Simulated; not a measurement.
# Ta2Ga3: one candidate of a structure search

Where does this trial cell of Ta2Ga3 go when cell and atoms are let free?

Program: an electronic-structure code. Level of theory: DFT PBE, scalar-relativistic, plane waves, PAW. These are calculated values, not measurements.

3 further runs of the same task are left out: 2 that didn't finish, 1 set aside as unsound or not needed.

## 1. The structure to begin with

The structure is tetragonal, space group I4/mmm (No. 139). The conventional cell has a = 5.568 Å, b = 5.568 Å, c = 6.737 Å, α = 90.00°, β = 90.00°, γ = 90.00°. Ta (site symmetry -4m2) has 4 Ga at 2.80 Å as nearest neighbours. Around Ga (site symmetry 4mm) lie 1 Ga at 2.01 Å. Ga (site symmetry 4/mmm) is surrounded by 2 Ga at 2.01 Å.

Coordinates:

```xyz
5
Lattice="-2.7842 2.7842 3.3684 2.7842 -2.7842 3.3684 2.7842 2.7842 -3.3684" Properties=species:S:1:pos:R:3 pbc="T T T"
Ta    0.0000    2.7842    1.6842
Ta    2.7842    0.0000    1.6842
Ga    0.0000    0.0000    2.0107
Ga    0.0000    0.0000    4.7262
Ga    0.0000    0.0000    0.0000
```

A structure generator made this guess: random cell by space group and Wyckoff sites (I4/mmm, No. 139). The dimensions are guesses.

## 2. Probe: one point on a coarse mesh

input.yaml reads:

```yaml
crystal:
  lattice:
    - [-2.78418237, 2.78418237, 3.3684452]
    - [2.78418237, -2.78418237, 3.3684452]
    - [2.78418237, 2.78418237, -3.3684452]
  atoms:
    - { symbol: Ta, position: [0.75, 0.25, 0.5] }
    - { symbol: Ta, position: [0.25, 0.75, 0.5] }
    - { symbol: Ga, position: [0.29846669, 0.29846669, 0.0] }
    - { symbol: Ga, position: [0.70153331, 0.70153331, 0.0] }
    - { symbol: Ga, position: [0.0, 0.0, 0.0] }
basis:
  ecutwfc: 420
kpoints:
  mp_grid: { grid: [4, 4, 4] }
hamiltonian:
  xc: pbe
scf:
  occupations: { method: gaussian, width: 0.1 }
  lower_state_search: "off"
output:
  forces: true
  stress: true
  eigenvalues: true
```

Command:

```console
$ dft run input.yaml --threads 1 --pin off --max-ram 2560MiB --backend cpu --events-out ev --progress --plain --runs-dir out
```

The log of the run (excerpt; [...] marks lines left out):

```text
[...]
SCF converged after 8 iterations
Free energy (F): -31207.468312 eV
[...]
E sigma→0 (E₀):  -31207.456495 eV
Entropy (-TS):   -0.023633 eV (-4.727 meV/atom)
Fermi energy:    11.342044 eV
[...]
--- Forces (eV/Å), atoms counted from 1 ---
  atom   1  Ta     0.00000000    -0.00000000     0.00000000
  atom   2  Ta     0.00000000    -0.00000000     0.00000000
  atom   3  Ga     0.00000000     0.00000000     6.99630682
  atom   4  Ga    -0.00000000    -0.00000000    -6.99630682
  atom   5  Ga     0.00000000     0.00000000     0.00000000
[...]
--- Stress (GPa, compression-positive) ---
      -15.374645       0.000000      -0.000000
        0.000000     -15.374645      -0.000000
        0.000000      -0.000000      25.951289
  P = ⅓ Tr σ = -1.5993 GPa (-15.993 kbar)
--- Band table (eV; the first three rows and the last of 13) ---
[...]
```

Wall time 2.9 s (1 thread of Arm Neoverse V2, shared host); peak memory 0.37 GiB.

From the probe: pressure -1.6 GPa, largest force 7.00 eV/Å, gap on this mesh none (metal). A cheap, loose relaxation comes first.

[end of part 1 of 4]
